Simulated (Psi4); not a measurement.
**TPSSh/def2-SVP run of C2H4AlCl (SMILES C=[CH][AlH][Cl])**

What is the vertical singlet–triplet gap of C2H4AlCl at TPSSh/def2-SVP? Input form: a QCSchema input.

The results are computed with Psi4 1.11.

### 1 Starting point

C2H4AlCl has 8 atoms, charge 0, and is taken as a singlet. As SMILES, `C=[CH][AlH][Cl]`. The coordinates come from a PBE0-D4/def2-TZVP relaxation. This is one conformer, not always the lowest.

Bond lengths: C1–C2 1.335 Å, C2–Al3 1.929 Å, Al3–Cl4 2.104 Å, C1–H5 1.088 Å, C1–H6 1.088 Å, C2–H7 1.090 Å, Al3–H8 1.576 Å. Angles: C1–C2–Al3 121.5°, C2–Al3–Cl4 116.6°, C1–C2–H7 117.1°, Al3–C2–H7 121.4°, C2–C1–H5 121.8°, C2–C1–H6 122.6°, C2–Al3–H8 125.7°, Cl4–Al3–H8 117.6°, H5–C1–H6 115.6°.

### 2 A single-point energy at TPSSh/def2-SVP

c2h4alcl.json

```json
{
 "schema_name": "qcschema_input",
 "schema_version": 1,
 "molecule": {
  "schema_name": "qcschema_molecule",
  "schema_version": 2,
  "symbols": ["C", "C", "Al", "Cl", "H", "H", "H", "H"],
  "geometry": [-0.68124627, 2.46382492, -0.58694893, 0.86095922, 0.90498984, 0.66197106, 0.52836742, -2.71610336, 0.40194475, -2.38899177, -4.0744385, -1.93300085, -2.18490135, 1.75801221, -1.79712954, -0.52307619, 4.51077626, -0.46600646, 2.31831601, 1.76878365, 1.83454612, 2.24461669, -4.72393737, 1.77936612],
  "molecular_charge": 0,
  "molecular_multiplicity": 1,
  "fix_symmetry": "c1",
  "fix_com": true,
  "fix_orientation": true
 },
 "driver": "energy",
 "model": {
  "method": "tpssh",
  "basis": "def2-SVP"
 },
 "keywords": {
  "puream": true,
  "e_convergence": 1e-09,
  "d_convergence": 1e-08,
  "scf_type": "pk",
  "dft_radial_points": 99,
  "dft_spherical_points": 590,
  "scf_properties": ["MAYER_INDICES", "DIPOLE", "WIBERG_LOWDIN_INDICES"]
 }
}
```

Started as:

```
$ psi4 --qcschema c2h4alcl.json -n 1 --memory 2200MB
```

stdout:

```text
[...]
  Running in c1 symmetry.
[...]
  Nuclear repulsion =  172.957670528189368
[...]
  Multiplicity = 1
[...]
  Nalpha       = 23
  Nbeta        = 23
[...]
    Number of basis functions: 84
[...]
   @RKS iter   1:  -780.77614546445864   -3.19478e-01   8.07815e-03 DIIS/ADIIS
[...]
   @RKS iter  12:  -781.05056922143581   -1.36424e-12   1.51612e-09 DIIS
[...]
    Orbital Energies [Eh]
    ---------------------
    Doubly Occupied:
       1A   -101.334095     2A    -55.923773     3A    -10.145682
       4A    -10.118286     5A     -9.361409     6A     -7.112713
       7A     -7.109126     8A     -7.108266     9A     -4.098651
      10A     -2.650013    11A     -2.644254    12A     -2.640080
      13A     -0.779717    14A     -0.737079    15A     -0.551564
      16A     -0.453603    17A     -0.409657    18A     -0.382593
      19A     -0.330587    20A     -0.314173    21A     -0.309483
      22A     -0.279472    23A     -0.278005
[...]
  @RKS Final Energy:  -781.05056922143581
   => Energetics <=
    Nuclear Repulsion Energy =            172.9576705281893680
    One-Electron Energy =               -1421.3525686407367630
    Two-Electron Energy =                 520.8930323184102917
    DFT Exchange-Correlation Energy =     -53.5487034272986619
    Empirical Dispersion Energy =           0.0000000000000000
    VV10 Nonlocal Energy =                  0.0000000000000000
    Total Energy =                       -781.0505692214358078
[...]
 Multipole Moments:
 ------------------------------------------------------------------------------------
     Multipole            Electronic (a.u.)      Nuclear  (a.u.)        Total (a.u.)
 ------------------------------------------------------------------------------------
 L = 1.  Multiply by 2.5417464519 to convert [e a0] to [Debye]
 Dipole X            :         31.1183918          -30.8108508            0.3075410
 Dipole Y            :         81.6245847          -81.0482749            0.5763098
 Dipole Z            :         26.0797351          -25.8348237            0.2449114
 Magnitude           :                                                    0.6976360
[...]
```

The result, in JSON:

```text
{
 "driver": "energy",
 "model": {
  "method": "tpssh",
  "basis": "def2-SVP"
 },
 "success": true,
 "return_result": -781.0505692214358,
 "properties": {
  "calcinfo_nbasis": 84,
  "calcinfo_nmo": 84,
  "calcinfo_nalpha": 23,
  "calcinfo_nbeta": 23,
  "calcinfo_natom": 8,
  "nuclear_repulsion_energy": 172.95767052818937,
  "return_energy": -781.0505692214358,
  "scf_one_electron_energy": -1421.3525686407368,
  "scf_two_electron_energy": 520.8930323184103,
  "scf_xc_energy": -53.54870342729866,
  "scf_dipole_moment": [0.3075409984223185, 0.5763097886435276, 0.2449113967248877],
  "scf_total_energy": -781.0505692214358,
  "scf_iterations": 12
 }
}
```

Wall time 47 s (1 thread of AMD EPYC 7R43 (Zen 3), shared host); peak memory 1.4 GiB.

### 3 The triplet

job.json

```json
{
 "schema_name": "qcschema_input",
 "schema_version": 1,
 "molecule": {
  "schema_name": "qcschema_molecule",
  "schema_version": 2,
  "symbols": ["C", "C", "Al", "Cl", "H", "H", "H", "H"],
  "geometry": [-0.68124627, 2.46382492, -0.58694893, 0.86095922, 0.90498984, 0.66197106, 0.52836742, -2.71610336, 0.40194475, -2.38899177, -4.0744385, -1.93300085, -2.18490135, 1.75801221, -1.79712954, -0.52307619, 4.51077626, -0.46600646, 2.31831601, 1.76878365, 1.83454612, 2.24461669, -4.72393737, 1.77936612],
  "molecular_charge": 0,
  "molecular_multiplicity": 3,
  "fix_symmetry": "c1"
 },
 "driver": "energy",
 "model": {
  "method": "tpssh",
  "basis": "def2-SVP"
 },
 "keywords": {
  "reference": "uks",
  "puream": true,
  "e_convergence": 1e-09,
  "d_convergence": 1e-08,
  "scf_type": "pk",
  "dft_radial_points": 99,
  "dft_spherical_points": 590,
  "maxiter": 100,
  "scf_properties": ["WIBERG_LOWDIN_INDICES", "QUADRUPOLE", "DIPOLE"]
 }
}
```

Started as:

```
$ psi4 --qcschema job.json -n 1 --memory 2200MB
```

stdout:

```text
[...]
  Running in c1 symmetry.
[...]
  Nuclear repulsion =  172.957670528189368
[...]
  Multiplicity = 3
[...]
  Nalpha       = 24
  Nbeta        = 22
[...]
    Number of basis functions: 84
[...]
   @UKS iter   1:  -780.15505416705514    3.01613e-01   1.14240e-02 DIIS/ADIIS
[...]
   @UKS iter  16:  -780.90707054404106   -1.13687e-12   1.65426e-09 DIIS
[...]
   @S^2 Observed:                2.007343975E+00
[...]
    Orbital Energies [Eh]
    ---------------------
    Alpha Occupied:
       1A   -101.329657     2A    -55.907175     3A    -10.158167
       4A    -10.156613     5A     -9.356924     6A     -7.108139
       7A     -7.104824     8A     -7.103826     9A     -4.083419
      10A     -2.634283    11A     -2.629266    12A     -2.625428
      13A     -0.791831    14A     -0.773790    15A     -0.579244
      16A     -0.476448    17A     -0.428310    18A     -0.388182
      19A     -0.361319    20A     -0.326498    21A     -0.313792
      22A     -0.308453    23A     -0.284311    24A     -0.143497
    Alpha Virtual:
      25A     -0.029865    26A      0.002050    27A      0.044819
[...]
  @UKS Final Energy:  -780.90707054404106
   => Energetics <=
    Nuclear Repulsion Energy =            172.9576705281893680
    One-Electron Energy =               -1421.0953371168047852
    Two-Electron Energy =                 520.8189175941843132
    DFT Exchange-Correlation Energy =     -53.5883215496098515
    Empirical Dispersion Energy =           0.0000000000000000
    VV10 Nonlocal Energy =                  0.0000000000000000
    Total Energy =                       -780.9070705440410620
[...]
 Multipole Moments:
 ------------------------------------------------------------------------------------
     Multipole            Electronic (a.u.)      Nuclear  (a.u.)        Total (a.u.)
 ------------------------------------------------------------------------------------
 L = 1.  Multiply by 2.5417464519 to convert [e a0] to [Debye]
 Dipole X            :         -2.2379948            2.5500808            0.3120860
 Dipole Y            :         -5.8534119            6.8795713            1.0261594
 Dipole Z            :         -1.7728944            2.0203277            0.2474333
 Magnitude           :                                                    1.1007380
 L = 2.  Multiply by 1.3450342976 to convert [e a0^2] to [Debye ang]
 Quadrupole XX       :       -131.8698890          102.8496314          -29.0202577
 Quadrupole XY       :        -73.9381478           74.8141843            0.8760366
[...]
```

The result, in JSON:

```text
{
 "driver": "energy",
 "model": {
  "method": "tpssh",
  "basis": "def2-SVP"
 },
 "success": true,
 "return_result": -780.9070705440411,
 "properties": {
  "calcinfo_nbasis": 84,
  "calcinfo_nmo": 84,
  "calcinfo_nalpha": 24,
  "calcinfo_nbeta": 22,
  "calcinfo_natom": 8,
  "nuclear_repulsion_energy": 172.95767052818937,
  "return_energy": -780.9070705440411,
  "scf_one_electron_energy": -1421.0953371168048,
  "scf_two_electron_energy": 520.8189175941843,
  "scf_xc_energy": -53.58832154960985,
  "scf_dipole_moment": [0.3120860198849069, 1.0261594170748092, 0.2474333419990009],
  "scf_total_energy": -780.9070705440411,
  "scf_iterations": 16
 }
}
```

It took 2.1 min on 1 thread of AMD EPYC 7R43 (Zen 3), shared host; peak memory 1.4 GiB.

### 4 Results

At TPSSh/def2-SVP:

```
                                        quantity          value
                           singlet: total energy  -781.05057 Eh
                          singlet: dipole moment         1.77 D
                            singlet: HOMO energy       -7.56 eV
                            singlet: LUMO energy       -1.93 eV
                          singlet: HOMO–LUMO gap        5.63 eV
                           triplet: total energy  -780.90707 Eh
                          triplet: dipole moment         2.80 D
     triplet: HOMO energy (highest over α and β)       -3.90 eV
                                   triplet: ⟨S²⟩          2.007
vertical energy of the triplet above the singlet       3.905 eV
```

**Reading.** At this shape the triplet lies 3.90 eV (377 kJ/mol) above the singlet.
